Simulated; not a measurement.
# BiSe2: which structure is lowest

Aim: relax 2 candidate structures of BiSe2 by the same steps and rank them by energy.

Method: DFT PBE, scalar-relativistic, plane waves, PAW.

1 further run of the same task is left out (it didn't finish).

**1. The starting structure**

It takes space group I4/mmm (No. 139, tetragonal). Conventional cell: a = 4.116 Å, b = 4.116 Å, c = 10.098 Å, α = 90.00°, β = 90.00°, γ = 90.00°. Around Bi (site symmetry 4/mmm) lie 10 Se at 3.35 to 3.38 Å. Around Se (site symmetry 4mm) lie 5 Se at 3.33 to 3.38 Å and 5 Bi at 3.35 to 3.38 Å.

As a file:

```cif
data_structure
_symmetry_space_group_name_H-M 'I4/mmm'
_symmetry_Int_Tables_number 139
_cell_length_a 4.1162
_cell_length_b 4.1162
_cell_length_c 10.0976
_cell_angle_alpha 90.000
_cell_angle_beta 90.000
_cell_angle_gamma 90.000
_cell_volume 171.09
loop_
_atom_site_label
_atom_site_type_symbol
_atom_site_symmetry_multiplicity
_atom_site_Wyckoff_symbol
_atom_site_fract_x
_atom_site_fract_y
_atom_site_fract_z
_atom_site_occupancy
Bi1 Bi 2 a 0.00000 0.00000 0.00000 1
Se1 Se 4 e 0.50000 0.50000 0.16500 1
```

This is candidate A: MoSi2 (C11b) type (I4/mmm, No. 139).

**2. Quick check of gap, pressure and forces (candidate A)**

File input.yaml:

```yaml
crystal:
  lattice:
    - [-2.0581151644, 2.0581151644, 5.0488137628]
    - [2.0581151644, -2.0581151644, 5.0488137628]
    - [2.0581151644, 2.0581151644, -5.0488137628]
  atoms:
    - { symbol: Bi, position: [0.0, 0.0, 0.0] }
    - { symbol: Se, position: [0.665, 0.665, 0.0] }
    - { symbol: Se, position: [0.335, 0.335, 0.0] }
basis:
  ecutwfc: 420
kpoints:
  mp_grid: { grid: [6, 6, 6] }
hamiltonian:
  xc: pbe
scf:
  occupations: { method: gaussian, width: 0.1 }
  lower_state_search: "off"
output:
  forces: true
  stress: true
  eigenvalues: true
```

On the command line:

```bash
dft run input.yaml --threads 1 --pin off --max-ram 2560MiB --backend cpu --events-out ev --progress --plain --runs-dir out
```

Log, cut to the lines that bear on the results:

```text
Warning: RAYON_NUM_THREADS=1 ignored (pool sized by the plan → 1); use --threads N
[...]
Pseudopotentials: kind: paw
Pseudopotential: Bi, paw, valence charge 15, recommended cutoff 420 eV (normal), Bi.paw
Pseudopotential: Se, paw, valence charge 16, recommended cutoff 420 eV (normal), Se.paw
Functional definition: PBE
[...]
Crystal: 3 atoms, lattice volume = 85.544 Å³
Basis set: ecut = 420 eV, 1677 PW (Γ), FFT grids on a1+a3, a2+a3, a3, exchange–correlation on 60×60×80 points (8 copies of the dense FFT grid, shifted against one another)
Bands: 29, of which v1, the nominal top of the filled ones, is band 24 counted from 1 (23 counted from 0)
Symmetry: 16 space group operations
[...]
SCF iter   7: F=-23334.072951 eV  HF=-23334.072951 eV  |F-HF|=1.42e-8  |Δ(HF+E_count)|=   3.19e-7  Δρ=6.00e-6  dr2=4.43e-8  ethr=2.13e-10  ⟨swp⟩=9.3  Hψ=3759  notcnv=0
[...]
SCF converged after 7 iterations
Free energy (F): -23334.072951 eV
[...]
E sigma→0 (E₀):  -23334.064989 eV
Entropy (-TS):   -0.015924 eV (-5.308 meV/atom)
Fermi energy:    8.445115 eV
[...]
--- Forces (eV/Å), atoms counted from 1 ---
  atom   1  Bi     0.00000000     0.00000000    -0.00000000
  atom   2  Se     0.00000000     0.00000000    -0.56806353
  atom   3  Se     0.00000000    -0.00000000     0.56806353
[...]
--- Stress (GPa, compression-positive) ---
       -7.102123      -0.000000       0.000000
       -0.000000      -7.102123       0.000000
        0.000000       0.000000      -6.844736
  P = ⅓ Tr σ = -7.0163 GPa (-70.163 kbar)
--- Band table (eV; the first three rows and the last of 30) ---
[...]
```

Wall time 8 s (1 thread of Intel Xeon Platinum 8259CL at 2.50GHz (Skylake/Cascade Lake), shared host); peak memory 0.43 GiB.

Read-out: pressure -7.0 GPa, largest force 0.57 eV/Å, gap on this mesh none (metal). With stress or forces this large, a rough relaxation on a coarse mesh goes ahead of the careful one.

(Continued in part 2 of 4.)
